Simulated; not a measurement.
# RbLi2: which structure is lowest, part 2 of 4

2 trial structures of RbLi2 are relaxed, then compared.

DFT PBE, scalar-relativistic, plane waves, PAW.

## 4. Relaxing cell and atoms (candidate A)

input.yaml

```yaml
crystal:
  lattice:
    - [0.0, 4.827565461, 4.827565461]
    - [4.827565461, 0.0, 4.827565461]
    - [4.827565461, 4.827565461, 0.0]
  atoms:
    - { symbol: Rb, position: [0.5, 0.5, 0.5] }
    - { symbol: Rb, position: [0.75, 0.75, 0.75] }
    - { symbol: Li, position: [0.125, 0.125, 0.125] }
    - { symbol: Li, position: [0.625, 0.125, 0.125] }
    - { symbol: Li, position: [0.125, 0.125, 0.625] }
    - { symbol: Li, position: [0.125, 0.625, 0.125] }
basis:
  ecutwfc: 420
kpoints:
  mp_grid: { grid: [8, 8, 8] }
hamiltonian:
  xc: pbe
scf:
  occupations: { method: gaussian, width: 0.1 }
output:
  forces: true
  stress: true
  eigenvalues: true
relax:
  adjacent_minimum: "off"
  f_tol: 0.01
  max_steps: 80
  cell: { stress_tol: 0.05 }
```

Started as:

```
$ dft run input.yaml --threads 1 --pin off --max-ram 2560MiB --backend cpu --events-out ev --progress --plain --runs-dir out
```

Log:

```text
Warning: RAYON_NUM_THREADS=1 ignored (pool sized by the plan → 1); use --threads N
Engine: dft, aarch64-unknown-linux-gnu
Pseudopotentials: kind: paw
Pseudopotential: Rb, paw, valence charge 9, recommended cutoff 420 eV (normal), Rb.paw
Pseudopotential: Li, paw, valence charge 3, recommended cutoff 420 eV (normal), Li.paw
Functional definition: PBE
  parameter kappa = 0.804
  parameter beta = 0.06672455060314922
  exchange = pbe_x(kappa = kappa, mu = beta*pi^2/3)
  correlation = pbe_c(beta = beta)
Crystal: 6 atoms, lattice volume = 225.017 Å³
Basis set: ecut = 420 eV, 4477 PW (Γ), exchange–correlation on 96×96×96 points (8 copies of the dense FFT grid, shifted against one another)
Bands: 21, of which v1, the nominal top of the filled ones, is band 15 counted from 1 (14 counted from 0)
Symmetry: 48 space group operations
Space group: Fd-3m (ITA 227), of the structure as read, at distance tolerance 6.1e-5 Å
k-points: 29 of 512
Non-local potential: Rb, projectors of the file, l = 0: 3, l = 1: 2, l = 2: 2
Non-local potential: Li, projectors of the file, l = 0: 3, l = 1: 2, l = 2: 1
PAW form: soft (Blöchl's): semilocal exchange-correlation on the pseudo side does not see the compensation charge
PAW one-centre angular grid: Rb, 110 points (default); XC on 64 Gauss nodes
PAW one-centre angular grid: Li, 110 points (default); XC on 64 Gauss nodes
Initial density: superposition of atomic densities (neutral atoms: chi_scale 0, normalization atom), corrected by the library's trained network
Initial wavefunctions: pseudopotential atomic-orbital guess
Functional: x = pbe(κ = 0.804, μ = 0.2195149727645171), c = pbe(β = 0.06672455060314922)
SCF iter   1: F=—  HF=-7352.655703 eV  |F-HF|=—  |Δ(HF+E_count)|=         —  Δρ=1.61e-3  dr2=2.51e-2  ethr=1.77e-3  ⟨swp⟩=6.2  Hψ=3111  notcnv=0
preconditioner: auto → Kerker (q_TF=auto, 1.950 Å⁻¹)  [metal: Δε(μ)=0.065 eV  Ē_g=2.498 eV  σ=0.100 eV  W_gap=0.35  n_scr=26 (ndim 8)  ℏωp=6.1 eV  f_vac=0.000  D(μ)=2.76/eV (n_scr^D=14)]
SCF iter   2: F=—  HF=-7352.652528 eV  |F-HF|=—  |Δ(HF+E_count)|=   3.18e-3  Δρ=1.12e-3  dr2=1.35e-2  ethr=8.36e-5  ⟨swp⟩=1.2  Hψ=856  notcnv=0
SCF iter   3: F=—  HF=-7352.649170 eV  |F-HF|=—  |Δ(HF+E_count)|=   3.36e-3  Δρ=2.98e-4  dr2=1.08e-3  ethr=4.51e-5  ⟨swp⟩=2.0  Hψ=656  notcnv=0
SCF iter   4: F=—  HF=-7352.648799 eV  |F-HF|=—  |Δ(HF+E_count)|=   3.71e-4  Δρ=1.22e-4  dr2=9.42e-5  ethr=3.61e-6  ⟨swp⟩=2.0  Hψ=658  notcnv=0
SCF iter   5: F=—  HF=-7352.648706 eV  |F-HF|=—  |Δ(HF+E_count)|=   9.32e-5  Δρ=5.61e-5  dr2=3.61e-6  ethr=3.14e-7  ⟨swp⟩=2.7  Hψ=844  notcnv=0
SCF iter   6: F=—  HF=-7352.648707 eV  |F-HF|=—  |Δ(HF+E_count)|=   1.42e-6  Δρ=1.70e-5  dr2=2.38e-7  ethr=1.20e-8  ⟨swp⟩=1.0  Hψ=575  notcnv=0
SCF iter   7: F=-7352.648707 eV  HF=-7352.648707 eV  |F-HF|=3.13e-9  |Δ(HF+E_count)|=   1.07e-7  Δρ=1.15e-6  dr2=3.13e-9  ethr=3.33e-10  ⟨swp⟩=9.3  Hψ=2957  notcnv=0
SCF 1 converged in 7 iterations: F = -7352.648707 eV  dr2 = 3.13e-9
relax step   1: F+E_penalty+E_count = -7352.64870711 eV  Δ(F+E_penalty+E_count) = +0.000e0 eV  max|allowed force component| = 2.236e-17 eV/Å  Δτ_max = 0.0000 Å  P = +0.253 GPa  Ω = 225.017 Å³  (7 SCF iters, dr2 threshold 1.00e-7 eV, accepted)
Crystal: 6 atoms, lattice volume = 227.987 Å³
Initial density: handed on by an earlier stage of this run
Initial wavefunctions: those handed on with the density
iter 1 solved again at ethr=1.56e-6 eV; its pass at ethr=3.10e-3 eV (dr2=4.69e-4 eV) is discarded
SCF iter   1: F=—  HF=-7352.652687 eV  |F-HF|=—  |Δ(HF+E_count)|=         —  Δρ=2.00e-4  dr2=5.06e-4  ethr=1.56e-6  ⟨swp⟩=2.1  Hψ=3278  notcnv=0
preconditioner: auto → Kerker (q_TF=auto, 1.946 Å⁻¹)  [metal: Δε(μ)=0.067 eV  Ē_g=2.466 eV  σ=0.100 eV  W_gap=0.33  n_scr=26 (ndim 8)  ℏωp=6.0 eV  f_vac=0.000  D(μ)=2.75/eV (n_scr^D=14)]
SCF iter   2: F=—  HF=-7352.652606 eV  |F-HF|=—  |Δ(HF+E_count)|=   8.14e-5  Δρ=1.40e-4  dr2=2.79e-4  ethr=1.56e-6  ⟨swp⟩=1.0  Hψ=609  notcnv=0
SCF iter   3: F=—  HF=-7352.652500 eV  |F-HF|=—  |Δ(HF+E_count)|=   1.06e-4  Δρ=4.00e-5  dr2=2.23e-5  ethr=9.30e-7  ⟨swp⟩=2.0  Hψ=690  notcnv=0
SCF iter   4: F=—  HF=-7352.652434 eV  |F-HF|=—  |Δ(HF+E_count)|=   6.57e-5  Δρ=1.53e-5  dr2=1.22e-6  ethr=7.43e-8  ⟨swp⟩=2.0  Hψ=691  notcnv=0
SCF iter   5: F=-7352.652434 eV  HF=-7352.652434 eV  |F-HF|=7.66e-9  |Δ(HF+E_count)|=   3.81e-8  Δρ=3.32e-6  dr2=5.77e-8  ethr=5.32e-10  ⟨swp⟩=5.1  Hψ=2939  notcnv=0
SCF 2 converged in 5 iterations: F = -7352.652434 eV  dr2 = 5.77e-8
relax step   2: F+E_penalty+E_count = -7352.65243389 eV  Δ(F+E_penalty+E_count) = -3.727e-3 eV  max|allowed force component| = 5.358e-17 eV/Å  Δτ_max = 0.0000 Å  P = +0.151 GPa  Ω = 227.987 Å³  energy of the carried Pulay correction = -1.075e-5 eV  (5 SCF iters, dr2 threshold 1.60e-7 eV, accepted)
Crystal: 6 atoms, lattice volume = 232.576 Å³
Basis set: ecut = 420 eV, 4573 PW (Γ), exchange–correlation on 96×96×96 points (8 copies of the dense FFT grid, shifted against one another)
iter 1 solved again at ethr=3.65e-6 eV; its pass at ethr=3.10e-3 eV (dr2=1.10e-3 eV) is discarded
SCF iter   1: F=—  HF=-7352.655115 eV  |F-HF|=—  |Δ(HF+E_count)|=         —  Δρ=2.91e-4  dr2=1.12e-3  ethr=3.65e-6  ⟨swp⟩=2.0  Hψ=3419  notcnv=0
preconditioner: auto → Kerker (q_TF=auto, 1.939 Å⁻¹)  [metal: Δε(μ)=0.054 eV  Ē_g=2.454 eV  σ=0.100 eV  W_gap=0.28  n_scr=26 (ndim 8)  ℏωp=6.0 eV  f_vac=0.000  D(μ)=2.74/eV (n_scr^D=14)]
SCF iter   2: F=—  HF=-7352.654923 eV  |F-HF|=—  |Δ(HF+E_count)|=   1.93e-4  Δρ=2.07e-4  dr2=6.36e-4  ethr=3.65e-6  ⟨swp⟩=1.0  Hψ=609  notcnv=0
SCF iter   3: F=—  HF=-7352.654719 eV  |F-HF|=—  |Δ(HF+E_count)|=   2.03e-4  Δρ=6.29e-5  dr2=5.46e-5  ethr=2.12e-6  ⟨swp⟩=2.0  Hψ=690  notcnv=0
SCF iter   4: F=—  HF=-7352.654636 eV  |F-HF|=—  |Δ(HF+E_count)|=   8.33e-5  Δρ=1.76e-5  dr2=2.05e-6  ethr=1.82e-7  ⟨swp⟩=2.0  Hψ=693  notcnv=0
SCF iter   5: F=—  HF=-7352.654636 eV  |F-HF|=—  |Δ(HF+E_count)|=   9.84e-8  Δρ=4.34e-6  dr2=1.03e-7  ethr=6.83e-9  ⟨swp⟩=2.1  Hψ=714  notcnv=0
SCF iter   6: F=-7352.654636 eV  HF=-7352.654636 eV  |F-HF|=8.94e-10  |Δ(HF+E_count)|=   1.38e-8  Δρ=8.10e-7  dr2=1.11e-9  ethr=1.91e-10  ⟨swp⟩=5.5  Hψ=2757  notcnv=0
SCF 3 converged in 6 iterations: F = -7352.654636 eV  dr2 = 1.11e-9
relax step   3: F+E_penalty+E_count = -7352.65463613 eV  Δ(F+E_penalty+E_count) = -2.202e-3 eV  max|allowed force component| = 3.855e-17 eV/Å  Δτ_max = 0.0000 Å  P = +0.006 GPa  Ω = 232.576 Å³  energy of the carried Pulay correction = -2.709e-5 eV  (6 SCF iters, dr2 threshold 5.73e-8 eV, accepted)
Initial wavefunctions: pseudopotential atomic-orbital guess (no wavefunctions were taken with the density)
iter 1 solved again at ethr=1.12e-7 eV; its pass at ethr=3.10e-3 eV (dr2=3.37e-5 eV) is discarded
SCF iter   1: F=—  HF=-7352.654660 eV  |F-HF|=—  |Δ(HF+E_count)|=         —  Δρ=4.28e-5  dr2=9.76e-8  ethr=1.12e-7  ⟨swp⟩=3.6  Hψ=5057  notcnv=0
preconditioner: auto → Kerker (q_TF=auto, 1.939 Å⁻¹)  [metal: Δε(μ)=0.068 eV  Ē_g=2.452 eV  σ=0.100 eV  W_gap=0.33  n_scr=26 (ndim 8)  ℏωp=6.0 eV  f_vac=0.000  D(μ)=2.74/eV (n_scr^D=14)]
SCF iter   2: F=—  HF=-7352.654645 eV  |F-HF|=—  |Δ(HF+E_count)|=   1.49e-5  Δρ=2.16e-5  dr2=2.44e-8  ethr=3.25e-10  ⟨swp⟩=2.6  Hψ=1151  notcnv=0
SCF iter   3: F=—  HF=-7352.654662 eV  |F-HF|=—  |Δ(HF+E_count)|=   1.70e-5  Δρ=5.38e-7  dr2=2.10e-10  ethr=8.13e-11  ⟨swp⟩=2.0  Hψ=1047  notcnv=0
SCF iter   4: F=—  HF=-7352.654662 eV  |F-HF|=—  |Δ(HF+E_count)|=   5.38e-9  Δρ=1.78e-7  dr2=7.25e-11  ethr=1.00e-12  ⟨swp⟩=6.1  Hψ=2541  notcnv=0
SCF iter   5: F=-7352.654662 eV  HF=-7352.654662 eV  |F-HF|=9.09e-12  |Δ(HF+E_count)|=  3.73e-11  Δρ=3.53e-8  dr2=6.62e-12  ethr=1.00e-12  ⟨swp⟩=4.0  Hψ=1901  notcnv=0
SCF 4 converged in 5 iterations: F = -7352.654662 eV  dr2 = 6.62e-12
relax step   4: F+E_penalty+E_count = -7352.65466244 eV  Δ(F+E_penalty+E_count) = -2.632e-5 eV  max|allowed force component| = 3.431e-17 eV/Å  Δτ_max = 0.0000 Å  P = +0.006 GPa  Ω = 232.576 Å³  stress off target by 5.59e-3 GPa  SCF on the basis re-selected at this cell (its energy is not comparable with the rows above)  (5 SCF iters)
basis re-selected at this cell: Δ(F+E_penalty+E_count) = -2.632e-5 eV, ΔP = -0.000 GPa vs the last step (what re-selecting the basis moved, of the pressure what is left beyond the Pulay correction that the steps carried, after the strain that the cell walked since its last selection, with what the two solves' SCF thresholds leave and, on support functions, any second-order correction that the steps lacked; it is no measure of the basis error at this ecutwfc). This SCF's stress stands 5.59e-3 GPa from its target on what of the cell is left free (relax.cell.stress_tol is 5.00e-2 GPa) and its largest allowed force component is 3.43e-17 eV/Å (relax.f_tol is 1.00e-2 eV/Å): within both
SCF converged after 5 iterations
Free energy (F): -7352.654662 eV
Harris-Foulkes:  -7352.654662 eV  (|F-HF|=9.09e-12)
Internal energy: -7352.640983 eV  (E = F + TS)
E sigma→0 (E₀):  -7352.647823 eV
Entropy (-TS):   -0.013680 eV (-2.280 meV/atom)
Fermi energy:    2.066908 eV
--- Per-component energies (eV) ---
  E_band       = -585.209668
  E_kinetic    = 465.358553
  E_local      = -1854.131666  (includes V_loc(G=0)·N_el)
  E_nonlocal   = 214.149232
  E_hartree    = 517.698792
  E_xc         = -298.282714
  E_vxc        = -321.544157  (∫ρ·V_xc dr)
  E_paw        = -5320.002169  (= ΣΔE_a)
  E_vpaw       = -124.439243  (= ΣTr[D̂ρ^β])
  E_aug_tail   = 0.000055  (compensation charges beyond the density's cutoff)
  E_ewald      = -1077.431066
  E_smearing   = -0.013680  (= −TS)
  E_closure    = -0.000000  (closes the sum)
  Σ components = -7352.654662   (vs F -7352.654662, Δ=0.00e0)
--- Forces (eV/Å), atoms counted from 1 ---
  atom   1  Rb     0.00000000     0.00000000     0.00000000
  atom   2  Rb    -0.00000000    -0.00000000    -0.00000000
  atom   3  Li     0.00000000    -0.00000000     0.00000000
  atom   4  Li     0.00000000    -0.00000000     0.00000000
  atom   5  Li     0.00000000    -0.00000000     0.00000000
  atom   6  Li     0.00000000    -0.00000000    -0.00000000
  max |Σ_I F_I| component: 9.25e-18 eV/Å
--- Stress (GPa, compression-positive) ---
        0.005588       0.000000       0.000000
        0.000000       0.005588       0.000000
        0.000000       0.000000       0.005588
  P = ⅓ Tr σ = 0.0056 GPa (0.056 kbar)
--- Band table (eV; the first three rows and the last of 29) ---
  k-point 0: bands = ["-45.2367", "-45.2341", "-45.2341", "-45.2341", "-26.2480", "-26.2200", "-10.4238", "-10.4238", "-10.4238", "-10.2905", "-10.2905", "-10.2905", "-0.7534", "2.4017", "2.7979", "2.7979", "2.7979", "3.2113", "3.2113", "3.6821", "3.6821"]
  k-point 1: bands = ["-45.2366", "-45.2341", "-45.2341", "-45.2341", "-26.2472", "-26.2208", "-10.4267", "-10.4267", "-10.4245", "-10.2907", "-10.2876", "-10.2876", "-0.6751", "2.1745", "2.5874", "2.7875", "2.7875", "3.1451", "3.1451", "3.8324", "3.8324"]
  k-point 2: bands = ["-45.2364", "-45.2343", "-45.2341", "-45.2341", "-26.2451", "-26.2229", "-10.4332", "-10.4332", "-10.4263", "-10.2912", "-10.2813", "-10.2813", "-0.4457", "1.5889", "2.4492", "2.7275", "2.7275", "3.1187", "3.1187", "4.1125", "4.1125"]
  k-point 28: bands = ["-45.2354", "-45.2354", "-45.2341", "-45.2341", "-26.2340", "-26.2340", "-10.4600", "-10.4600", "-10.3599", "-10.3599", "-10.2565", "-10.2565", "0.8248", "0.8248", "1.4207", "1.4207", "3.5409", "3.5409", "3.5550", "3.5550", "5.1185"]
--- Relaxed structure (3 steps of the walk, 3 accepted, 1 SCFs on fresh bases) ---
  F+E_penalty+E_count = -7352.65466244 eV   max|allowed force component| = 3.431e-17 eV/Å   (the final SCF, on the basis selected at the relaxed cell)
  cell:  # Å, volume = 232.5758 Å³
    - [7.527616026723097e-34, 4.881030099769392, 4.881030099769392]
    - [4.881030099769392, -1.0827665569903134e-34, 4.881030099769392]
    - [4.881030099769392, 4.881030099769392, 2.657156899967036e-33]
  atoms:
    - { symbol: Rb, position: [0.5, 0.5, 0.5] }
    - { symbol: Rb, position: [0.7500000000000001, 0.7500000000000001, 0.7500000000000001] }
    - { symbol: Li, position: [0.125, 0.125, 0.125] }
    - { symbol: Li, position: [0.625, 0.125, 0.125] }
    - { symbol: Li, position: [0.125, 0.125, 0.625] }
    - { symbol: Li, position: [0.125, 0.625, 0.125] }
```

Run time: 34 s. Hardware: 1 thread of Arm Neoverse V1, shared host; peak memory 0.46 GiB.

Relaxation path:

```
step  energy from step 1 (eV/cell)  largest force component (eV/Å)  pressure (GPa)  volume (Å³)
   1                        0.0000                          0.0000            0.25       225.02
   2                       -0.0037                          0.0000            0.15       227.99
   3                       -0.0059                          0.0000            0.01       232.58
   4                       -0.0060                          0.0000            0.01       232.58
```

Step 1 is the start. Step 4 repeats the geometry before it on a plane-wave basis chosen anew for that cell, so its energy need not be comparable with the rows above.

Lengths and angles in the start's conventional setting:

|  | before | after | change |
| --- | --- | --- | --- |
| a (Å) | 9.655 | 9.762 | +1.1 % |
| b (Å) | 9.655 | 9.762 | +1.1 % |
| c (Å) | 9.655 | 9.762 | +1.1 % |
| volume (Å³/atom) | 37.50 | 38.76 | +3.4 % |
| shortest distance (Å) | 3.414 | 3.451 | +1.1 % |
| space group (0.01 Å) | Fd-3m | Fd-3m | same |

Forces and stress were held to the start's 48 operations: a distortion of lower symmetry was not tested.

## 5. Candidate B: MoSi2 (C11b) type (I4/mmm, No. 139)

The structure is tetragonal, space group I4/mmm (No. 139). The conventional cell has a = 3.716 Å, b = 3.716 Å, c = 9.117 Å, α = 90.00°, β = 90.00°, γ = 90.00°. Around Rb (site symmetry 4/mmm) lie 10 Li at 3.03 to 3.05 Å. Li (site symmetry 4mm) has 5 Li at 3.01 to 3.05 Å and 5 Rb at 3.03 to 3.05 Å as nearest neighbours.

```cif
data_structure
_symmetry_space_group_name_H-M 'P 1'
_symmetry_Int_Tables_number 1
_cell_length_a 5.2617
_cell_length_b 5.2617
_cell_length_c 5.2617
_cell_angle_alpha 138.639
_cell_angle_beta 138.639
_cell_angle_gamma 59.926
_cell_volume 62.96
loop_
_atom_site_label
_atom_site_type_symbol
_atom_site_fract_x
_atom_site_fract_y
_atom_site_fract_z
_atom_site_occupancy
Rb1 Rb 0.00000 0.00000 0.00000 1
Li1 Li 0.66500 0.66500 0.00000 1
Li2 Li 0.33500 0.33500 0.00000 1
```

## 6. Probe: one point at the start (candidate B)

input.yaml

```yaml
crystal:
  lattice:
    - [-1.8582303021, 1.8582303021, 4.5584712099]
    - [1.8582303021, -1.8582303021, 4.5584712099]
    - [1.8582303021, 1.8582303021, -4.5584712099]
  atoms:
    - { symbol: Rb, position: [0.0, 0.0, 0.0] }
    - { symbol: Li, position: [0.665, 0.665, 0.0] }
    - { symbol: Li, position: [0.335, 0.335, 0.0] }
basis:
  ecutwfc: 420
kpoints:
  mp_grid: { grid: [6, 6, 6] }
hamiltonian:
  xc: pbe
scf:
  occupations: { method: gaussian, width: 0.1 }
  lower_state_search: "off"
output:
  forces: true
  stress: true
  eigenvalues: true
```

Started as:

```
$ dft run input.yaml --threads 1 --pin off --max-ram 2560MiB --backend cpu --events-out ev --progress --plain --runs-dir out
```

Log, shortened:

```text
[...]
SCF converged after 7 iterations
Free energy (F): -3674.402357 eV
[...]
E sigma→0 (E₀):  -3674.396065 eV
Entropy (-TS):   -0.012584 eV (-4.195 meV/atom)
Fermi energy:    5.705955 eV
[...]
--- Forces (eV/Å), atoms counted from 1 ---
  atom   1  Rb    -0.00000000     0.00000000    -0.00000000
  atom   2  Li    -0.00000000     0.00000000     0.69277639
  atom   3  Li     0.00000000     0.00000000    -0.69277639
[...]
--- Stress (GPa, compression-positive) ---
       10.875630      -0.000000       0.000000
       -0.000000      10.875630       0.000000
        0.000000      -0.000000      14.511738
  P = ⅓ Tr σ = 12.0877 GPa (120.877 kbar)
--- Band table (eV; the first three rows and the last of 30) ---
  k-point 0: bands = ["-41.3049", "-41.2879", "-22.6039", "-6.8176", "-6.4758", "-6.4758", "2.2613", "5.4603", "8.2199", "9.0960", "9.0960", "10.2835"]
[...]
```

It took 1.6 s on 1 thread of Arm Neoverse V1, shared host; peak memory 0.28 GiB.

From the probe: pressure 12.1 GPa, largest force 0.69 eV/Å, gap on this mesh none (metal). Stress or forces are large, so a loose relaxation on a coarse mesh comes first.

(Part 2 of 4 ends here.)
